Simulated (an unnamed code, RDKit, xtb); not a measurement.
# Isomers of C3H8F2OSi2, a sample narrowed down

Which of a sample of isomers of C3H8F2OSi2 is the most stable in the gas at 298.15 K, and what are its properties? The sample is small against all isomers, and the most stable one of this formula need not be in it.

Plan: many cheap relaxations first (GFN2-xTB), then density-functional screening, relaxation at B3LYP-D3(BJ)/def2-SVP, vibrations (at GFN2-xTB) and a final energy. The numbers are computed, not measured.

### Step 1. Candidates

Isomers were taken from a list of plausible structures; this is a sample, not all of them. That gives 12 candidates.

| label | SMILES | spin |
| --- | --- | --- |
| c005 | C=C[Si@H](F)OC[SiH2]F | singlet |
| c044 | FC(F)/C(=C/[SiH3])O[SiH3] | singlet |
| c144 | F/C=C(/F)[C@@H]([SiH3])O[SiH3] | singlet |
| c231 | FC(F)[C@H]1C[SiH2]O[SiH2]1 | singlet |
| c285 | CO/C([SiH2]F)=C(\F)[SiH3] | singlet |
| c439 | FC(F)O/C([SiH3])=C\[SiH3] | singlet |
| c489 | CO[SiH2]C([SiH3])=C(F)F | singlet |
| c686 | C=C([SiH2]O[SiH3])C(F)F | singlet |
| c735 | FC[C@@H]1C[Si@H](F)O[SiH2]1 | singlet |
| c868 | FC1(F)O[C@@H]([SiH3])[C@@H]1[SiH3] | singlet |
| c896 | F[SiH2][C@@]1(F)C[C@H]([SiH3])O1 | singlet |
| c908 | O[Si@@H]1C[Si@H](F)C[C@H]1F | singlet |

Candidates are built by distance geometry, with a force field where one applies, in up to four conformers (letters a to d).

### Step 2. Cheap relaxation of all starts

All 28 starts are relaxed the same way. One of them, c489a (taken from a list of plausible isomers, embedded by distance geometry and MMFF94), in full:

start.xyz reads:

```xyz
16
c489a
C     -0.489101    -1.568033    -0.300206
C      1.147748     1.556670     0.430671
C      0.212079     1.949011     1.226369
F     -0.170396     3.266496     1.323051
F     -0.479507     1.091970     1.997073
O      0.708101    -1.054336    -0.803884
Si     1.648503    -0.202102     0.268207
Si     2.150363     2.645552    -0.683534
H     -0.947665    -2.112891    -1.130810
H     -0.325079    -2.299463     0.533290
H     -1.162729    -0.795088    -0.003775
H      3.129719    -0.318159    -0.228803
H      1.678122    -0.870761     1.583571
H      3.567032     2.724103    -0.230043
H      2.094307     2.180114    -2.060461
H      1.573237     4.037107    -0.663430
```

Command:

```sh
$ xtb start.xyz --gfn 2 --opt
```

Standard output, cut to the lines that bear on the results:

```text
* xtb version 6.7.1
[...]
          :  # basis functions                  52          :
[...]
          :  # electrons                        48          :
[...]
          :  Hamiltonian                  GFN2-xTB          :
[...]
          :  net charge                          0          :
          :  unpaired electrons                  0          :
[...]
   *** convergence criteria satisfied after 14 iterations ***
[...]
   *** GEOMETRY OPTIMIZATION CONVERGED AFTER 23 ITERATIONS ***
[...]
   *** convergence criteria satisfied after 3 iterations ***
[...]
         ::                     SUMMARY                     ::
         :::::::::::::::::::::::::::::::::::::::::::::::::::::
         :: total energy             -27.515722358474 Eh    ::
         :: gradient norm              0.000434073729 Eh/a0 ::
         :: HOMO-LUMO gap              4.394566332965 eV    ::
         ::.................................................::
         :: SCC energy               -27.737186244429 Eh    ::
         :: -> isotropic ES            0.064149068452 Eh    ::
         :: -> anisotropic ES          0.005941025446 Eh    ::
         :: -> anisotropic XC         -0.004980873221 Eh    ::
         :: -> dispersion             -0.012353439736 Eh    ::
         :: repulsion energy           0.221463885955 Eh    ::
         :: add. restraining           0.000000000000 Eh    ::
         :: total charge              -0.000000000000 e     ::
         :::::::::::::::::::::::::::::::::::::::::::::::::::::
[...]
        24        2.0000           -0.4065315             -11.0623 (HOMO)
        25                         -0.2450342              -6.6677 (LUMO)
[...]
     #   Z          covCN         q      C6AA      α(0)
     1   6          3.675     0.040    20.124     6.428
     2   6          2.734    -0.268    35.298     9.727
     3   6          2.623     0.299    21.941     7.661
     4   9          0.788    -0.213    11.373     3.984
     5   9          0.788    -0.218    11.425     3.993
     6   8          1.621    -0.349    19.906     6.022
     7  14          3.593     0.527    97.530    18.974
     8  14          3.685     0.460    98.251    18.989
     9   1          0.924     0.057     2.239     2.340
    10   1          0.924     0.044     2.395     2.420
    11   1          0.924     0.038     2.479     2.462
    12   1          0.921    -0.081     4.929     3.472
    13   1          0.918    -0.073     4.704     3.392
    14   1          0.918    -0.095     5.408     3.637
[...]
     #   Z sym  total        # sym  WBO       # sym  WBO       # sym  WBO
 ---------------------------------------------------------------------------
     1   6      3.941 --     6      0.988    11      0.983    10      0.983
                             9      0.980
     2   6      3.914 --     3      1.860     8      0.872     7      0.842
     3   6      3.800 --     2      1.860     4      0.957     5      0.949
     4   9      1.122 --     3      0.957
     5   9      1.117 --     3      0.949
     6   8      2.304 --     7      1.188     1      0.988
     7  14      3.846 --     6      1.188    13      0.882    12      0.881
                             2      0.842
     8  14      3.607 --    16      0.899    15      0.896    14      0.896
                             2      0.872
     9   1      0.997 --     1      0.980
    10   1      0.998 --     1      0.983
[...]
molecular dipole:
                 x           y           z       tot (Debye)
 q only:        0.744      -0.316      -0.572
   full:        0.282      -0.319      -0.371       1.434
molecular quadrupole (traceless):
[...]
          | TOTAL ENERGY              -27.515722358474 Eh   |
          | GRADIENT NORM               0.000434073729 Eh/α |
          | HOMO-LUMO GAP               4.394566332965 eV   |
           -------------------------------------------------
[...]
```

### Step 3. The minima found

28 of the 28 relaxations converged. 28 distinct structures remain, the lowest 22 here:

| label | start | SMILES after | spin | energy (kcal/mol) |
| --- | --- | --- | --- | --- |
| c735a | drawn | FC[C@@H]1C[Si@H](F)O[SiH2]1 | singlet | 0.0 |
| c735b | drawn | FC[C@@H]1C[Si@H](F)O[SiH2]1 | singlet | 0.2 |
| c735c | drawn | FC[C@@H]1C[Si@H](F)O[SiH2]1 | singlet | 0.8 |
| c005b | drawn | C=C[Si@H](F)OC[SiH2]F | singlet | 20.0 |
| c005a | drawn | C=C[Si@H](F)OC[SiH2]F | singlet | 21.0 |
| c005c | drawn | C=C[Si@H](F)OC[SiH2]F | singlet | 21.7 |
| c005d | drawn | C=C[Si@H](F)OC[SiH2]F | singlet | 22.9 |
| c231b | drawn | FC(F)[C@H]1C[SiH2]O[SiH2]1 | singlet | 36.1 |
| c231a | drawn | FC(F)[C@H]1C[SiH2]O[SiH2]1 | singlet | 36.6 |
| c908a | drawn | O[Si@@H]1C[Si@H](F)C[C@H]1F | singlet | 41.5 |
| c908b | drawn | O[Si@@H]1C[Si@H](F)C[C@H]1F | singlet | 41.7 |
| c908c | drawn | O[Si@@H]1C[Si@H](F)C[C@H]1F | singlet | 42.2 |
| c686d | drawn | C=C([SiH2]O[SiH3])C(F)F | singlet | 50.0 |
| c686b | drawn | C=C([SiH2]O[SiH3])C(F)F | singlet | 50.6 |
| c686c | drawn | C=C([SiH2]O[SiH3])C(F)F | singlet | 50.6 |
| c686a | drawn | C=C([SiH2]O[SiH3])C(F)F | singlet | 50.8 |
| c896a | drawn | F[SiH2][C@@]1(F)C[C@H]([SiH3])O1 | singlet | 74.7 |
| c896b | drawn | F[SiH2][C@@]1(F)C[C@H]([SiH3])O1 | singlet | 76.4 |
| c044a | drawn | FC(F)/C(=C/[SiH3])O[SiH3] | singlet | 79.8 |
| c044b | drawn | FC(F)/C(=C/[SiH3])O[SiH3] | singlet | 79.9 |
| c285a | drawn | CO/C([SiH2]F)=C(\F)[SiH3] | singlet | 84.0 |
| c144b | drawn | F/C=C(/F)[C@@H]([SiH3])O[SiH3] | singlet | 88.1 |

### Step 4. Screening with a density functional

A choice of the minima (the low ones first, few conformers of a pattern, up to a cap) and the lowest that fell apart get a single point at r2SCAN-D4/def2-SVP on the tight-binding geometry, and one at HF/STO-3G for comparison. The lowest singlets are also tried as triplets at the same geometry (label ending in t). Within 30 kcal/mol but not screened, among others: c735c, c005c, c005d. The first, c735a:

input.yaml reads:

```yaml
crystal:
  periodic: [false, false, false]
  atoms:
    - symbol: C
      position_ang: [0.093563, 1.710989, -0.096575]
    - symbol: C
      position_ang: [-0.706483, 0.908979, 0.916381]
    - symbol: C
      position_ang: [0.137204, 0.570341, 2.157295]
    - symbol: F
      position_ang: [-0.678927, 1.985171, -1.203853]
    - symbol: F
      position_ang: [0.503734, -2.036688, 3.352073]
    - symbol: O
      position_ang: [-1.410261, -1.581993, 1.654203]
    - symbol: Si
      position_ang: [-0.633116, -0.977720, 2.945937]
    - symbol: Si
      position_ang: [-1.435991, -0.737120, 0.241921]
    - symbol: H
      position_ang: [0.419555, 2.679489, 0.300940]
    - symbol: H
      position_ang: [0.962470, 1.151474, -0.458675]
    - symbol: H
      position_ang: [-1.544961, 1.538232, 1.236145]
    - symbol: H
      position_ang: [1.156474, 0.328405, 1.842821]
    - symbol: H
      position_ang: [0.215274, 1.431902, 2.819569]
    - symbol: H
      position_ang: [-1.552427, -0.865901, 4.053655]
    - symbol: H
      position_ang: [-2.834979, -0.645613, -0.142264]
    - symbol: H
      position_ang: [-0.549664, -1.414116, -0.696674]
basis:
  gaussian: {orbitals: def2-SVP}
hamiltonian: {xc: r2scan, dispersion: d4}
scf: {lower_state_search: "off"}
```

Command:

```sh
$ dft run input.yaml --threads 4 --pin off --max-ram 7830MiB --events-out events.jsonl --progress --plain --runs-dir runs
```

Standard output, cut to the lines that bear on the results:

```text
Warning: RAYON_NUM_THREADS=4 ignored (pool sized by the plan → 4); use --threads N
Functional definition: r2SCAN
  name "r2SCAN"
[...]
1769 factors; their error is unknown
[...]
mean field -26461.48796988 eV, -972.4417466522 hartree, gradient 6.9e-6 eV, S^2 0.000000; 0 other end points of the search recorded, 0 dependent functions left out
reference -26461.48798149 eV, -972.4417470789 hartree; 40, 40 occupied and 120, 120 virtual orbitals, 1769 factors
Total energy: -26461.60252338 eV, -972.4459564158 hartree
Checks for a lower state left out: stability, starts, cluster_reference, orbital_swaps, neighbouring_geometries, increment
```

It took 2.7 s on 4 threads of Arm Neoverse V1, shared host; peak memory 0.23 GiB.

Relative energies in kcal/mol, each column from its lowest structure that stays in one piece:

| label | SMILES | spin | GFN2-xTB | HF/STO-3G | r2SCAN-D4/def2-SVP |
| --- | --- | --- | --- | --- | --- |
| c735a | FC[C@@H]1C[Si@H](F)O[SiH2]1 | singlet | 0.0 | 0.0 | 0.0 |
| c735b | FC[C@@H]1C[Si@H](F)O[SiH2]1 | singlet | 0.2 | 0.4 | 0.4 |
| c005b | C=C[Si@H](F)OC[SiH2]F | singlet | 20.0 | 55.1 | 19.4 |
| c005a | C=C[Si@H](F)OC[SiH2]F | singlet | 21.0 | 56.0 | 20.2 |
| c005bt | C=C[Si@H](F)OC[SiH2]F | triplet | – | – | 112.9 |
| c735at | FC[C@@H]1C[Si@H](F)O[SiH2]1 | triplet | – | – | 159.6 |

### Step 5. Relaxing the best candidates

3 candidates are relaxed at B3LYP-D3(BJ)/def2-SVP (chosen among the lowest in one piece, one conformer a pattern, with other spins of them). The first, c735a:

Changes to input.yaml since step 4:

```diff
@@ -37,3 +37,4 @@
   gaussian: {orbitals: def2-SVP}
-hamiltonian: {xc: r2scan, dispersion: d4}
-scf: {lower_state_search: "off"}
+relax: {f_tol: 0.006}
+scf: {lower_state_search: off}
+hamiltonian: {xc: {name: B3LYP}, dispersion: d3bj}
```

Command:

```sh
$ dft run input.yaml --threads 4 --pin off --max-ram 7830MiB --events-out events.jsonl --progress --plain --runs-dir runs
```

Standard output, cut to the lines that bear on the results:

```text
Warning: RAYON_NUM_THREADS=4 ignored (pool sized by the plan → 4); use --threads N
[...]
Functional definition: B3LYP
  name "B3LYP"
[...]
1688 factors; integrals over basis functions are off by at most 5.7e-4 eV
[...]
mean field -26469.10715347 eV, -972.7217464848 hartree, gradient 4.2e-6 eV, S^2 0.000000; 0 other end points of the search recorded, 0 dependent functions left out
[...]
reference -26469.10743686 eV, -972.7217568993 hartree; 40, 40 occupied and 120, 120 virtual orbitals, 1688 factors
relax step   1: F+E_penalty+E_count = -26469.89463101 eV  Δ(F+E_penalty+E_count) = +0.000e0 eV  max|allowed force component| = 1.205e0 eV/Å  Δτ_max = 0.0000 Å  (15 SCF iters, accepted)
[...]
relax step   3: F+E_penalty+E_count = -26470.09485382 eV  Δ(F+E_penalty+E_count) = -2.912e-2 eV  max|allowed force component| = 2.070e-1 eV/Å  Δτ_max = 0.0537 Å  (19 SCF iters, accepted)
[...]
Atom 7 at    -1.444063    -0.700729     0.238943 Å, force    -0.002741    -0.001125     0.003477 eV/Å
Atom 8 at     0.303635     2.742194     0.230919 Å, force     0.000580    -0.000707    -0.001013 eV/Å
Atom 9 at     1.013696     1.211166    -0.369620 Å, force     0.000147     0.000869     0.000448 eV/Å
Atom 10 at    -1.563451     1.526934     1.258684 Å, force    -0.001055    -0.001021     0.000241 eV/Å
Atom 11 at     1.167436     0.241847     1.862701 Å, force    -0.001447    -0.000349    -0.000302 eV/Å
Atom 12 at     0.273236     1.385030     2.873955 Å, force    -0.000613     0.000120    -0.000269 eV/Å
Atom 13 at    -1.489093    -0.808104     4.139498 Å, force    -0.000038    -0.000230     0.000791 eV/Å
Atom 14 at    -2.818664    -0.559366    -0.300146 Å, force    -0.001063    -0.000665    -0.000617 eV/Å
Atom 15 at    -0.552834    -1.349817    -0.761231 Å, force     0.001058    -0.000063    -0.000297 eV/Å
Dipole moment:     0.109782     0.459052     0.144210 e Å
Checks for a lower state left out: stability, starts, cluster_reference, orbital_swaps, neighbouring_geometries, increment
```

Wall time 30 s (4 threads of Arm Neoverse V1, shared host); peak memory 0.45 GiB.

Energy change by step (eV): 0.0000, -0.1711, -0.2002, -0.2047, -0.2029, -0.2059, -0.1869, -0.2064, -0.2064.

After the run. Bond lengths: C1–C2 1.517 Å, C2–C3 1.552 Å, C1–F4 1.391 Å, C3–Si7 1.889 Å, F5–Si7 1.625 Å, O6–Si7 1.663 Å, C2–Si8 1.916 Å, O6–Si8 1.692 Å, C1–H9 1.104 Å, C1–H10 1.105 Å, C2–H11 1.105 Å, C3–H12 1.106 Å, C3–H13 1.102 Å, Si7–H14 1.480 Å, Si8–H15 1.483 Å, Si8–H16 1.489 Å. Some angles: C1–C2–C3 113.8°, C1–C2–Si8 113.1°, C3–C2–Si8 107.1°, C2–C1–F4 109.2°, C2–C3–Si7 107.8°, C3–Si7–F5 110.1°, C3–Si7–O6 101.1°, F5–Si7–O6 110.1°, Si7–O6–Si8 116.4°, C2–Si8–O6 99.1°.

### Step 6. The relaxed candidates

| label | spin | r2SCAN-D4/def2-SVP (kcal/mol) | B3LYP-D3(BJ)/def2-SVP, relaxed (kcal/mol) | time |
| --- | --- | --- | --- | --- |
| c735a | singlet | 0.0 | 0.0 | 30 s |
| c005b | singlet | 19.4 | 14.9 | 69 s |
| c005bt | triplet | 112.9 | 74.9 | 4.1 min |

c735a: Bond lengths: C1–C2 1.517 Å, C2–C3 1.552 Å, C1–F4 1.391 Å, C3–Si7 1.889 Å, F5–Si7 1.625 Å, O6–Si7 1.663 Å, C2–Si8 1.916 Å, O6–Si8 1.692 Å, C1–H9 1.104 Å, C1–H10 1.105 Å, C2–H11 1.105 Å, C3–H12 1.106 Å, C3–H13 1.102 Å, Si7–H14 1.480 Å, Si8–H15 1.483 Å, Si8–H16 1.489 Å. Some angles: C1–C2–C3 113.8°, C1–C2–Si8 113.1°, C3–C2–Si8 107.1°, C2–C1–F4 109.2°, C2–C3–Si7 107.8°, C3–Si7–F5 110.1°, C3–Si7–O6 101.1°, F5–Si7–O6 110.1°, Si7–O6–Si8 116.4°, C2–Si8–O6 99.1°.

c005b: Bond lengths: C1–C2 1.341 Å, C3–O6 1.426 Å, C2–Si7 1.856 Å, F4–Si7 1.641 Å, O6–Si7 1.651 Å, C3–Si8 1.906 Å, F5–Si8 1.636 Å, C1–H9 1.096 Å, C1–H10 1.096 Å, C2–H11 1.098 Å, Si7–H12 1.477 Å, C3–H13 1.104 Å, C3–H14 1.107 Å, Si8–H15 1.483 Å, Si8–H16 1.484 Å. Some angles: C1–C2–Si7 121.9°, C3–O6–Si7 126.1°, O6–C3–Si8 114.9°, C2–Si7–F4 107.4°, C2–Si7–O6 111.8°, F4–Si7–O6 106.8°, C3–Si8–F5 104.6°, C1–C2–H11 118.6°, Si7–C2–H11 119.5°, C2–C1–H9 121.6°.

c005bt: Bond lengths: C1–C2 1.448 Å, C3–O6 1.425 Å, C2–Si7 1.853 Å, F4–Si7 1.636 Å, O6–Si7 1.653 Å, C3–Si8 1.901 Å, F5–Si8 1.634 Å, C1–H9 1.097 Å, C1–H10 1.097 Å, C2–H11 1.104 Å, Si7–H12 1.477 Å, C3–H13 1.103 Å, C3–H14 1.107 Å, Si8–H15 1.484 Å, Si8–H16 1.484 Å. Some angles: C1–C2–Si7 122.7°, C3–O6–Si7 126.3°, O6–C3–Si8 113.2°, C2–Si7–F4 106.5°, C2–Si7–O6 112.2°, F4–Si7–O6 107.9°, C3–Si8–F5 105.9°, C1–C2–H11 119.4°, Si7–C2–H11 117.9°, C2–C1–H9 121.7°.

### Step 7. Are they minima? Harmonic frequencies

The lowest few in one piece go on as finalists. In this search the thermal terms come from GFN2-xTB at its own nearest minimum. The first, c735a:

start.xyz reads:

```xyz
16
c735a
C      0.067464     1.718804    -0.109776
C     -0.697696     0.922872     0.931021
C      0.149486     0.542160     2.174351
F     -0.700519     1.816853    -1.265111
F      0.538022    -2.040398     3.398449
O     -1.480994    -1.608195     1.666817
Si    -0.624198    -0.995419     2.953445
Si    -1.444063    -0.700729     0.238943
H      0.303635     2.742194     0.230919
H      1.013696     1.211166    -0.369620
H     -1.563451     1.526934     1.258684
H      1.167436     0.241847     1.862701
H      0.273236     1.385030     2.873955
H     -1.489093    -0.808104     4.139498
H     -2.818664    -0.559366    -0.300146
H     -0.552834    -1.349817    -0.761231
```

Command:

```sh
$ xtb start.xyz --gfn 2 --ohess tight
```

Standard output, cut to the lines that bear on the results:

```text
* xtb version 6.7.1
[...]
          :  # basis functions                  52          :
[...]
          :  # electrons                        48          :
[...]
          :  Hamiltonian                  GFN2-xTB          :
[...]
          :  net charge                          0          :
          :  unpaired electrons                  0          :
[...]
   *** convergence criteria satisfied after 13 iterations ***
[...]
   *** GEOMETRY OPTIMIZATION CONVERGED AFTER 12 ITERATIONS ***
[...]
   *** convergence criteria satisfied after 3 iterations ***
[...]
         ::                     SUMMARY                     ::
         :::::::::::::::::::::::::::::::::::::::::::::::::::::
         :: total energy             -27.657830906746 Eh    ::
         :: gradient norm              0.000274967192 Eh/a0 ::
         :: HOMO-LUMO gap              5.350194253804 eV    ::
         ::.................................................::
         :: SCC energy               -27.863506735249 Eh    ::
         :: -> isotropic ES            0.081608611224 Eh    ::
         :: -> anisotropic ES         -0.000202896211 Eh    ::
         :: -> anisotropic XC         -0.004824112184 Eh    ::
         :: -> dispersion             -0.012369013021 Eh    ::
         :: repulsion energy           0.205675828503 Eh    ::
         :: add. restraining           0.000000000000 Eh    ::
         :: total charge              -0.000000000000 e     ::
         :::::::::::::::::::::::::::::::::::::::::::::::::::::
[...]
        24        2.0000           -0.4010267             -10.9125 (HOMO)
        25                         -0.2044106              -5.5623 (LUMO)
[...]
molecular dipole:
                 x           y           z       tot (Debye)
 q only:       -0.126       0.185       0.360
   full:        0.106       0.545       0.414       1.761
molecular quadrupole (traceless):
[...]
          | TOTAL ENERGY              -27.657830906752 Eh   |
          | TOTAL ENTHALPY            -27.539625287164 Eh   |
          | TOTAL FREE ENERGY         -27.585894296029 Eh   |
          | GRADIENT NORM               0.000274956101 Eh/α |
[...]
```

### Step 8. Thermal terms of the finalists

As xtb prints them, at 298.15 K, with its own treatment of low modes:

| label | SMILES | spin | lowest mode (cm⁻¹) | zero-point (kcal/mol) | G − E (kcal/mol) |
| --- | --- | --- | --- | --- | --- |
| c735a | FC[C@@H]1C[Si@H](F)O[SiH2]1 | singlet | 55 | 67.4 | 45.1 |
| c005b | C=C[Si@H](F)OC[SiH2]F | singlet | 20 | 64.7 | 40.6 |
| c005bt | C=C[Si@H](F)OC[SiH2]F | triplet | 21 | 61.6 | 37.4 |

### Step 9. Energies at the top level

Single points at CCSD(T)/def2-SVP + MP2/def2-TZVPP - MP2/def2-SVP on the refined geometries decide the order.

c735a, CCSD(T)/def2-SVP:

input.yaml reads:

```yaml
crystal:
  periodic: [false, false, false]
  atoms:
    - {symbol: C, position_ang: [0.067464, 1.718804, -0.109776]}
    - {symbol: C, position_ang: [-0.697696, 0.922872, 0.931021]}
    - {symbol: C, position_ang: [0.149486, 0.542160, 2.174351]}
    - {symbol: F, position_ang: [-0.700519, 1.816853, -1.265111]}
    - {symbol: F, position_ang: [0.538022, -2.040398, 3.398449]}
    - {symbol: O, position_ang: [-1.480994, -1.608195, 1.666817]}
    - {symbol: Si, position_ang: [-0.624198, -0.995419, 2.953445]}
    - {symbol: Si, position_ang: [-1.444063, -0.700729, 0.238943]}
    - {symbol: H, position_ang: [0.303635, 2.742194, 0.230919]}
    - {symbol: H, position_ang: [1.013696, 1.211166, -0.369620]}
    - {symbol: H, position_ang: [-1.563451, 1.526934, 1.258684]}
    - {symbol: H, position_ang: [1.167436, 0.241847, 1.862701]}
    - {symbol: H, position_ang: [0.273236, 1.385030, 2.873955]}
    - {symbol: H, position_ang: [-1.489093, -0.808104, 4.139498]}
    - {symbol: H, position_ang: [-2.818664, -0.559366, -0.300146]}
    - {symbol: H, position_ang: [-0.552834, -1.349817, -0.761231]}
basis:
  gaussian:
    orbitals: def2-SVP
correlation:
  method: ccsd_t
  frozen_orbitals: {Si: 5, F: 1, C: 1, O: 1, H: 0}
```

Command:

```sh
$ dft run input.yaml --threads 4 --pin off --max-ram 7830MiB --events-out events.jsonl --progress --plain --runs-dir runs
```

Standard output, cut to the lines that bear on the results:

```text
Warning: RAYON_NUM_THREADS=4 ignored (pool sized by the plan → 4); use --threads N
Functional definition: HF
  name "HF"
[...]
1566 factors; integrals over basis functions are off by at most 1.2e-3 eV
[...]
mean field -26382.39433956 eV, -969.5351093496 hartree, gradient 1.6e-6 eV, S^2 0.000000; 0 other end points of the search recorded, 0 dependent functions left out
16 core orbitals not correlated: weight in the atoms' cores, before any rotation towards them, 1.000 or more for the frozen orbitals, at most 0.000 for the correlated occupied ones
reference -26382.39433956 eV, -969.5351093496 hartree; 24, 24 occupied and 120, 120 virtual orbitals, 1566 factors
second order -31.37475844 eV of doubles, -0.00000000 eV of singles
cycle   1  -32.15106842 eV  change   -7.8e-1 eV  update   1.3e-1
[...]
cycle   9  -33.11441155 eV  change   -4.5e-7 eV  update   1.8e-5
perturbative correction -0.83610591 eV, -0.0307263256 hartree
Total energy: -26416.34485702 eV, -970.7827678540 hartree
```

Wall time 63 s (4 threads of Arm Neoverse V1, shared host); peak memory 1.7 GiB.

(Continued in part 2 of 2.)
